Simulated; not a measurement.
**NH on hBN monolayer: molecular dynamics**

Purpose: to see how the atoms of the slab or sheet move when hot. The start is relaxed first. Runs: 90 steps of 0.5 fs under a Langevin thermostat at 300 K; 140 steps of 0.5 fs under a Nosé-Hoover thermostat at 600 K. The slab cell is 3×3, 1 layer thick, and the adsorbate is set down on it by hand.

Program: an electronic-structure code. Level of theory: DFT PBEsol, plane waves, PAW, scalar-relativistic, no spin polarisation. These are calculated values, not measurements.

## (1) The system as given

The cell holds 20 atoms (B9HN10): a = 7.530 Å, b = 7.530 Å, c = 13.000 Å, α = 90.00°, β = 90.00°, γ = 120.00°.

The coordinates stand in the first input below.

## (2) Relaxing the start

The input, input.yaml:

```yaml
accuracy: low
crystal:
  lattice:
    - [7.53, 0.0, 0.0]
    - [-3.765, 6.521171, 0.0]
    - [0.0, 0.0, 13.0]
  atoms:
    - { symbol: B, position: [0.0, 0.0, 0.0769231] }
    - { symbol: "N", position: [0.2222222, 0.1111111, 0.0769231] }
    - { symbol: B, position: [0.0, 0.3333333, 0.0769231] }
    - { symbol: "N", position: [0.2222222, 0.4444444, 0.0769231] }
    - { symbol: B, position: [0.0, 0.6666667, 0.0769231] }
    - { symbol: "N", position: [0.2222222, 0.7777778, 0.0769231] }
    - { symbol: B, position: [0.3333333, 0.0, 0.0769231] }
    - { symbol: "N", position: [0.5555556, 0.1111111, 0.0769231] }
    - { symbol: B, position: [0.3333333, 0.3333333, 0.0769231] }
    - { symbol: "N", position: [0.5555556, 0.4444444, 0.0769231] }
    - { symbol: B, position: [0.3333333, 0.6666667, 0.0769231] }
    - { symbol: "N", position: [0.5555556, 0.7777778, 0.0769231] }
    - { symbol: B, position: [0.6666667, 0.0, 0.0769231] }
    - { symbol: "N", position: [0.8888889, 0.1111111, 0.0769231] }
    - { symbol: B, position: [0.6666667, 0.3333333, 0.0769231] }
    - { symbol: "N", position: [0.8888889, 0.4444444, 0.0769231] }
    - { symbol: B, position: [0.6666667, 0.6666667, 0.0769231] }
    - { symbol: "N", position: [0.8888889, 0.7777778, 0.0769231] }
    - { symbol: "N", position: [0.1920608, 0.8174267, 0.1823077] }
    - { symbol: H, position: [0.1791161, 0.818074, 0.2615385] }
basis:
  ecutwfc: 420.0
kpoints:
  mp_grid: { grid: [2, 2, 1] }
hamiltonian:
  xc: pbesol
scf:
  occupations: { method: fermi_dirac, width: 0.05 }
  lower_state_search: "off"
relax:
  f_tol: 0.08
  max_steps: 25
  adjacent_minimum: "off"
```

Launch:

```
$ dft run input.yaml --threads 1 --pin off --max-ram 3072MiB --backend cpu --events-out ev --progress --plain --runs-dir out
```

Standard output, shortened:

```text
Warning: RAYON_NUM_THREADS=1 ignored (pool sized by the plan → 1); use --threads N
[...]
Pseudopotentials: kind: paw
Pseudopotential: B, paw, valence charge 3, recommended cutoff 420 eV (normal), B.paw
Pseudopotential: N, paw, valence charge 5, recommended cutoff 420 eV (normal), N.paw
Pseudopotential: H, paw, valence charge 1, recommended cutoff 420 eV (normal), H.paw
Functional definition: PBEsol
[...]
Crystal: 20 atoms, lattice volume = 638.357 Å³
Basis set: ecut = 420 eV, 12523 PW (Γ), exchange–correlation on 108×108×180 points (8 copies of the dense FFT grid, shifted against one another)
Bands: 59, of which v1, the nominal top of the filled ones, is band 39 counted from 1 (38 counted from 0)
Symmetry: 1 space group operations
Space group: P1 (ITA 1), of the structure as read, at distance tolerance 8.6e-5 Å
k-points: 4
[...]
SCF iter   1: F=—  HF=-5192.596819 eV  |F-HF|=—  |Δ(HF+E_count)|=         —  Δρ=5.79e-3  dr2=1.58e-1  ethr=1.77e-3  ⟨swp⟩=12.5  Hψ=1670  notcnv=0  defer=31
[...]
relax step   1: F+E_penalty+E_count = -5192.57873502 eV  Δ(F+E_penalty+E_count) = +0.000e0 eV  max|allowed force component| = 2.474e0 eV/Å  Δτ_max = 0.0000 Å  (6 SCF iters, dr2 threshold 1.00e-4 eV, accepted)
[...]
relax step   4: F+E_penalty+E_count = -5194.74722720 eV  Δ(F+E_penalty+E_count) = -5.646e-1 eV  max|allowed force component| = 2.400e0 eV/Å  Δτ_max = 0.1957 Å  (6 SCF iters, dr2 threshold 1.00e-4 eV, accepted)
[...]
relax step   5: F+E_penalty+E_count = -5195.02947248 eV  Δ(F+E_penalty+E_count) = -2.822e-1 eV  max|allowed force component| = 1.410e0 eV/Å  Δτ_max = 0.2000 Å  (6 SCF iters, dr2 threshold 1.00e-4 eV, accepted)
```

## (3) The log goes on: start relaxed

The log, continued:

```text
preconditioner: auto → Resta (q_TF=auto, 1.922 Å⁻¹)  ε∞=1.8  [insulator: Δε(μ)=3.799 eV  Ē_g=14.204 eV  σ=0.050 eV  W_gap=1.00  n_scr=66 (ndim 8)  ℏωp=13.0 eV  f_vac=0.688  D(μ)=0.00/eV (n_scr^D=0)  ε∞_Penn≈1.8  vacuum switching on, ρ_ref=1.5e-2 e/Å³]
relax step   6: F+E_penalty+E_count = -5195.23519870 eV  Δ(F+E_penalty+E_count) = -2.057e-1 eV  max|allowed force component| = 9.521e-1 eV/Å  Δτ_max = 0.1998 Å  (5 SCF iters, dr2 threshold 1.00e-4 eV, accepted)
preconditioner: auto → Resta (q_TF=auto, 1.922 Å⁻¹)  ε∞=1.8  [insulator: Δε(μ)=3.629 eV  Ē_g=14.169 eV  σ=0.050 eV  W_gap=1.00  n_scr=66 (ndim 8)  ℏωp=13.0 eV  f_vac=0.687  D(μ)=0.00/eV (n_scr^D=0)  ε∞_Penn≈1.8  vacuum switching on, ρ_ref=1.5e-2 e/Å³]
relax step   7: F+E_penalty+E_count = -5195.33896070 eV  Δ(F+E_penalty+E_count) = -1.038e-1 eV  max|allowed force component| = 6.125e-1 eV/Å  Δτ_max = 0.2000 Å  (6 SCF iters, dr2 threshold 1.00e-4 eV, accepted)
preconditioner: auto → Resta (q_TF=auto, 1.922 Å⁻¹)  ε∞=1.8  [insulator: Δε(μ)=3.495 eV  Ē_g=14.173 eV  σ=0.050 eV  W_gap=1.00  n_scr=66 (ndim 8)  ℏωp=13.0 eV  f_vac=0.687  D(μ)=0.00/eV (n_scr^D=0)  ε∞_Penn≈1.8  vacuum switching on, ρ_ref=1.5e-2 e/Å³]
relax step   8: F+E_penalty+E_count = -5195.41885835 eV  Δ(F+E_penalty+E_count) = -7.990e-2 eV  max|allowed force component| = 6.244e-1 eV/Å  Δτ_max = 0.1952 Å  (6 SCF iters, dr2 threshold 1.00e-4 eV, accepted)
preconditioner: auto → Resta (q_TF=auto, 1.922 Å⁻¹)  ε∞=1.8  [insulator: Δε(μ)=3.455 eV  Ē_g=14.185 eV  σ=0.050 eV  W_gap=1.00  n_scr=66 (ndim 8)  ℏωp=13.0 eV  f_vac=0.687  D(μ)=0.00/eV (n_scr^D=0)  ε∞_Penn≈1.8  vacuum switching on, ρ_ref=1.5e-2 e/Å³]
relax step   9: F+E_penalty+E_count = -5195.50778630 eV  Δ(F+E_penalty+E_count) = -8.893e-2 eV  max|allowed force component| = 6.918e-1 eV/Å  Δτ_max = 0.2000 Å  (6 SCF iters, dr2 threshold 1.00e-4 eV, accepted)
preconditioner: auto → Resta (q_TF=auto, 1.922 Å⁻¹)  ε∞=1.8  [insulator: Δε(μ)=3.529 eV  Ē_g=14.238 eV  σ=0.050 eV  W_gap=1.00  n_scr=66 (ndim 8)  ℏωp=13.0 eV  f_vac=0.686  D(μ)=0.00/eV (n_scr^D=0)  ε∞_Penn≈1.8  vacuum switching on, ρ_ref=1.5e-2 e/Å³]
relax step  10: F+E_penalty+E_count = -5195.55806999 eV  Δ(F+E_penalty+E_count) = -5.028e-2 eV  max|allowed force component| = 4.547e-1 eV/Å  Δτ_max = 0.1738 Å  (6 SCF iters, dr2 threshold 1.00e-4 eV, accepted)
preconditioner: auto → Resta (q_TF=auto, 1.922 Å⁻¹)  ε∞=1.8  [insulator: Δε(μ)=3.516 eV  Ē_g=14.269 eV  σ=0.050 eV  W_gap=1.00  n_scr=66 (ndim 8)  ℏωp=13.0 eV  f_vac=0.688  D(μ)=0.00/eV (n_scr^D=0)  ε∞_Penn≈1.8  vacuum switching on, ρ_ref=1.5e-2 e/Å³]
relax step  11: F+E_penalty+E_count = -5195.47447743 eV  Δ(F+E_penalty+E_count) = +8.359e-2 eV  max|allowed force component| = 8.855e-1 eV/Å  Δτ_max = 0.2000 Å  (5 SCF iters, dr2 threshold 8.93e-5 eV, rejected (line search))
preconditioner: auto → Resta (q_TF=auto, 1.922 Å⁻¹)  ε∞=1.8  [insulator: Δε(μ)=3.440 eV  Ē_g=14.230 eV  σ=0.050 eV  W_gap=1.00  n_scr=66 (ndim 8)  ℏωp=13.0 eV  f_vac=0.686  D(μ)=0.00/eV (n_scr^D=0)  ε∞_Penn≈1.8  vacuum switching on, ρ_ref=1.5e-2 e/Å³]
relax step  12: F+E_penalty+E_count = -5195.57224787 eV  Δ(F+E_penalty+E_count) = -1.418e-2 eV  max|allowed force component| = 9.131e-2 eV/Å  Δτ_max = 0.0468 Å  (8 SCF iters, accepted)
preconditioner: auto → Resta (q_TF=auto, 1.922 Å⁻¹)  ε∞=1.8  [insulator: Δε(μ)=3.411 eV  Ē_g=14.236 eV  σ=0.050 eV  W_gap=1.00  n_scr=66 (ndim 8)  ℏωp=13.0 eV  f_vac=0.686  D(μ)=0.00/eV (n_scr^D=0)  ε∞_Penn≈1.8  vacuum switching on, ρ_ref=1.5e-2 e/Å³]
relax step  13: F+E_penalty+E_count = -5195.57175290 eV  Δ(F+E_penalty+E_count) = +4.950e-4 eV  max|allowed force component| = 1.348e-1 eV/Å  Δτ_max = 0.0182 Å  (6 SCF iters, rejected (line search))
preconditioner: auto → Resta (q_TF=auto, 1.922 Å⁻¹)  ε∞=1.8  [insulator: Δε(μ)=3.433 eV  Ē_g=14.250 eV  σ=0.050 eV  W_gap=1.00  n_scr=66 (ndim 8)  ℏωp=13.0 eV  f_vac=0.686  D(μ)=0.00/eV (n_scr^D=0)  ε∞_Penn≈1.8  vacuum switching on, ρ_ref=1.5e-2 e/Å³]
relax step  14: F+E_penalty+E_count = -5195.57289699 eV  Δ(F+E_penalty+E_count) = -6.491e-4 eV  max|allowed force component| = 1.541e-2 eV/Å  Δτ_max = 0.0088 Å  (6 SCF iters, accepted)
Free energy (F): -5195.572897 eV
Harris-Foulkes:  -5195.572897 eV  (|F-HF|=9.64e-9)
Internal energy: -5195.572897 eV  (E = F + TS)
E sigma→0 (E₀):  -5195.572897 eV
Fermi energy:    -0.994868 eV
--- Per-component energies (eV) ---
  E_band       = -801.688978
[...]
  E_kinetic    = 1788.429592
  E_local      = -19730.847640  (includes V_loc(G=0)·N_el)
  E_nonlocal   = 569.084004
  E_hartree    = 8953.062065
  E_xc         = -888.040656
  E_vxc        = -1108.596742  (∫ρ·V_xc dr)
  E_paw        = -1912.715825  (= ΣΔE_a)
  E_vpaw       = -225.884580  (= ΣTr[D̂ρ^β])
  E_aug_tail   = -0.000339  (compensation charges beyond the density's cutoff)
  E_ewald      = 6025.042515
  E_core_change = 0.413387  (= ΣΔE_core)
  E_smearing   = -0.000000  (= −TS)
  E_closure    = -0.000000  (closes the sum)
  Σ components = -5195.572897   (vs F -5195.572897, Δ=0.00e0)
--- Forces (eV/Å), atoms counted from 1 ---
  atom   1  B      0.00182094    -0.00329625     0.00298697
  atom   2  N     -0.00402627    -0.00428630    -0.00299277
  atom   3  B      0.00108992     0.00434630    -0.00073044
  atom   4  N     -0.00285401    -0.00273422     0.00411499
  atom   5  B      0.00523844    -0.00237837    -0.01541097
  atom   6  N     -0.00716022    -0.01251088     0.00816286
  atom   7  B     -0.00599656     0.00999172    -0.00035590
  atom   8  N      0.01114856    -0.00573341    -0.00788536
  atom   9  B     -0.00629900     0.00027912    -0.00097216
  atom  10  N     -0.00021379     0.00255293    -0.00061249
  atom  11  B     -0.00865307    -0.00019136    -0.01445461
  atom  12  N      0.00575787     0.00698649     0.00086398
  atom  13  B     -0.00117804     0.00067677     0.00616758
  atom  14  N     -0.00686143    -0.00026515    -0.00506047
  atom  15  B      0.00852670    -0.00083048    -0.00553486
  atom  16  N      0.00187460    -0.00021059     0.00692051
  atom  17  B     -0.00102775    -0.00047135     0.00735966
  atom  18  N      0.00058798     0.00601096     0.00262238
  atom  19  N      0.01469810    -0.00310969     0.00832338
  atom  20  H     -0.00646381     0.00515959     0.00644837
  max |Σ_I F_I| component: 3.93e-5 eV/Å
--- Relaxed structure (14 steps of the walk, 12 accepted, 0 SCFs on fresh bases) ---
  F+E_penalty+E_count = -5195.57289699 eV   max|allowed force component| = 1.541e-2 eV/Å
  atoms:
    - { symbol: B, position: [-0.010273696068672468, -0.001725938832339481, 0.07573553938929097] }
    - { symbol: N, position: [0.20913082764883967, 0.10989470872037685, 0.07814912649359954] }
    - { symbol: B, position: [-0.013021797552656533, 0.3288352615528839, 0.0690820922191346] }
    - { symbol: N, position: [0.20983450850597735, 0.4402492154587445, 0.06743076554847678] }
    - { symbol: B, position: [-0.020619773521722895, 0.657627359506445, 0.07918657165970215] }
    - { symbol: N, position: [0.20482573047751046, 0.764370760589916, 0.09358373732119633] }
    - { symbol: B, position: [0.3245642208890989, 0.004872224671003963, 0.10698221754792824] }
    - { symbol: N, position: [0.5462005160773488, 0.10976423863263526, 0.08074475255971206] }
    - { symbol: B, position: [0.3204905394040294, 0.32802201196522196, 0.07184751404672882] }
    - { symbol: N, position: [0.5432595218423432, 0.4413785835214504, 0.07425490315905664] }
    - { symbol: B, position: [0.3231653005056819, 0.6579809633688087, 0.07746689451963393] }
    - { symbol: N, position: [0.5429527892687236, 0.7742683808327966, 0.07843545425644306] }
    - { symbol: B, position: [0.6546114140832769, -0.0011813427690219535, 0.07638288696532798] }
    - { symbol: N, position: [0.876662744017215, 0.10775364511943399, 0.07059067711875373] }
    - { symbol: B, position: [0.6528292885624284, 0.3281737826276287, 0.07351546590498233] }
    - { symbol: N, position: [0.8753131968534755, 0.4398546117534054, 0.06930472086786726] }
    - { symbol: B, position: [0.654152108120876, 0.6625070708260011, 0.075701638030679] }
    - { symbol: N, position: [0.8762734397166488, 0.7740258253687408, 0.07719051425650789] }
    - { symbol: N, position: [0.24527941264562972, 0.8675203752216222, 0.2005042991753092] }
    - { symbol: H, position: [0.35554670852394893, 0.8413088618642468, 0.23237222895966952] }
```

It took 1.7 min on 1 thread of Arm Neoverse V1, shared host; peak memory 0.7 GiB.

The steps of the relaxation:

```csv
step,energy from step 1 (eV/cell),largest force component (eV/Å)
1,0.0000,2.4738
2,-0.8401,2.1059
3,-1.6039,2.2737
4,-2.1685,2.4000
5,-2.4507,1.4099
6,-2.6565,0.9521
7,-2.7602,0.6125
8,-2.8401,0.6244
9,-2.9291,0.6918
10,-2.9793,0.4547
11x,-2.8957,0.8855
12,-2.9935,0.0913
13x,-2.9930,0.1348
14,-2.9942,0.0154
```

Step 1 is the start. 2 steps were tried and not accepted (marked x).

The atom that moved most is H20, by 1.31 Å.

## (4) Run 1

90 steps of 0.5 fs under a Langevin thermostat at 300 K, from the relaxed start.

The input, input.yaml:

```yaml
accuracy: low
crystal:
  lattice:
    - [7.53, 0.0, 0.0]
    - [-3.765, 6.521171, 0.0]
    - [0.0, 0.0, 13.0]
  atoms:
    - { symbol: B, position: [-0.0102737, -0.00172594, 0.07573554] }
    - { symbol: "N", position: [0.20913083, 0.10989471, 0.07814913] }
    - { symbol: B, position: [-0.0130218, 0.32883526, 0.06908209] }
    - { symbol: "N", position: [0.20983451, 0.44024922, 0.06743077] }
    - { symbol: B, position: [-0.02061977, 0.65762736, 0.07918657] }
    - { symbol: "N", position: [0.20482573, 0.76437076, 0.09358374] }
    - { symbol: B, position: [0.32456422, 0.00487222, 0.10698222] }
    - { symbol: "N", position: [0.54620052, 0.10976424, 0.08074475] }
    - { symbol: B, position: [0.32049054, 0.32802201, 0.07184751] }
    - { symbol: "N", position: [0.54325952, 0.44137858, 0.0742549] }
    - { symbol: B, position: [0.3231653, 0.65798096, 0.07746689] }
    - { symbol: "N", position: [0.54295279, 0.77426838, 0.07843545] }
    - { symbol: B, position: [0.65461141, -0.00118134, 0.07638289] }
    - { symbol: "N", position: [0.87666274, 0.10775365, 0.07059068] }
    - { symbol: B, position: [0.65282929, 0.32817378, 0.07351547] }
    - { symbol: "N", position: [0.8753132, 0.43985461, 0.06930472] }
    - { symbol: B, position: [0.65415211, 0.66250707, 0.07570164] }
    - { symbol: "N", position: [0.87627344, 0.77402583, 0.07719051] }
    - { symbol: "N", position: [0.24527941, 0.86752038, 0.2005043] }
    - { symbol: H, position: [0.35554671, 0.84130886, 0.23237223] }
basis:
  ecutwfc: 420.0
kpoints:
  mp_grid: { grid: [2, 2, 1] }
hamiltonian:
  xc: pbesol
scf:
  occupations: { method: fermi_dirac, width: 0.05 }
  lower_state_search: "off"
md:
  timestep: 0.5
  n_steps: 90
  ensemble: nvt_langevin
  temperature: 300.0
  initial_velocities: maxwell_boltzmann
  seed: 382050
  friction: 0.05
```

Launch:

```
$ dft run input.yaml --threads 1 --pin off --max-ram 3072MiB --backend cpu --events-out ev --progress --plain --runs-dir out
```

Standard output, shortened:

```text
Warning: md: disabling space-group detection — thermal motion breaks the input geometry's symmetry, so no spatial operation reduces the k-mesh or symmetrises the density; time reversal is kept, so that k and −k are solved as one point where they differ and the mesh holds both, and exact [...]
Warning: RAYON_NUM_THREADS=1 ignored (pool sized by the plan → 1); use --threads N
[...]
[... 3 set-up lines as earlier in the session ...]
[...]
md step     2: t =     1.00 fs  T =   234.4 K  F+E_penalty+E_count = -5195.55336615 eV  E_kin = 0.605958 eV  (7 SCF iters)
[...]
md step     4: t =     2.00 fs  T =   232.5 K  F+E_penalty+E_count = -5195.50941657 eV  E_kin = 0.601014 eV  (7 SCF iters)
[...]
md step     6: t =     3.00 fs  T =   212.0 K  F+E_penalty+E_count = -5195.44670025 eV  E_kin = 0.548120 eV  (5 SCF iters)
[...]
md step     8: t =     4.00 fs  T =   186.2 K  F+E_penalty+E_count = -5195.37322089 eV  E_kin = 0.481474 eV  (5 SCF iters)
md step     9: t =     4.50 fs  T =   179.8 K  F+E_penalty+E_count = -5195.33473335 eV  E_kin = 0.464821 eV  (5 SCF iters)
```

## (5) More of the same log: dynamics from the start

The log, continued, shortened:

```text
md step    10: t =     5.00 fs  T =   168.4 K  F+E_penalty+E_count = -5195.29601303 eV  E_kin = 0.435376 eV  (7 SCF iters)
[...]
md step    26: t =    13.00 fs  T =   276.5 K  F+E_penalty+E_count = -5195.17889359 eV  E_kin = 0.714705 eV  (5 SCF iters)
[...]
md step    42: t =    21.00 fs  T =   200.4 K  F+E_penalty+E_count = -5194.87473761 eV  E_kin = 0.518092 eV  (5 SCF iters)
[...]
  atom   3  B     -1.65512733     3.08201596    -0.70603796
  atom   4  N     -1.55095460     1.61052621     0.00449816
  atom   5  B     -0.96957978     0.76980915     0.31664650
  atom   6  N      0.87765392     0.31920836    -0.18918229
  atom   7  B     -0.22275465    -0.49230040    -0.41820657
  atom   8  N     -1.35671168     0.29378440     0.53667383
[...]
--- MD trajectory: 90 steps, t = 0.0 → 45.0 fs ---
  final state: T = 243.0 K   F+E_penalty+E_count = -5194.76162836 eV   E_kin = 0.628155 eV
```

It took 9.4 min on 1 thread of Arm Neoverse V1, shared host; peak memory 0.79 GiB.

## (6) Frames and traces

One step in 5; energies are changes from step 0; msd is the mean square displacement from the start, the centre of mass held:

```csv
time (fs),T (K),potential energy change (meV/atom),height over the top layer (Å),msd H (Å²),msd N (Å²),msd B (Å²)
0.0,285,0.0,1.63,0.000,0.000,0.000
2.5,216,4.6,1.62,0.008,0.000,0.000
5.0,168,13.8,1.60,0.028,0.001,0.001
7.5,135,22.6,1.58,0.051,0.002,0.001
10.0,173,23.8,1.57,0.057,0.003,0.001
12.5,272,20.0,1.57,0.043,0.004,0.001
15.0,294,23.3,1.57,0.023,0.005,0.001
17.5,203,33.8,1.56,0.009,0.006,0.002
20.0,200,36.5,1.56,0.003,0.007,0.003
22.5,245,31.1,1.55,0.003,0.007,0.003
25.0,312,23.8,1.55,0.011,0.007,0.004
27.5,244,30.2,1.54,0.032,0.007,0.005
30.0,168,38.8,1.53,0.043,0.008,0.006
32.5,252,38.6,1.53,0.036,0.008,0.007
35.0,309,35.9,1.52,0.031,0.008,0.007
37.5,336,35.8,1.53,0.020,0.009,0.007
40.0,265,39.0,1.53,0.006,0.010,0.007
42.5,204,43.6,1.54,0.005,0.010,0.007
45.0,243,40.6,1.54,0.010,0.010,0.007
```

time (fs), T (K) and a bar:
```
      0.0        285 #########################
      2.0        232 ################
      4.0        186 #########
      6.0        168 ######
      8.0        131 
     10.0        173 #######
     11.5        221 ##############
     13.5        276 #######################
     15.5        263 #####################
     17.5        203 ###########
     19.5        196 ##########
     21.5        209 ############
     23.5        271 ######################
     25.5        307 ############################
     27.5        244 ##################
     29.5        175 #######
     31.5        184 ########
     33.5        274 #######################
     35.0        309 ############################
     37.0        319 ##############################
     39.0        280 ########################
     41.0        230 ################
     43.0        213 #############
     45.0        243 ##################
```

(Part 1 of 2 ends here.)
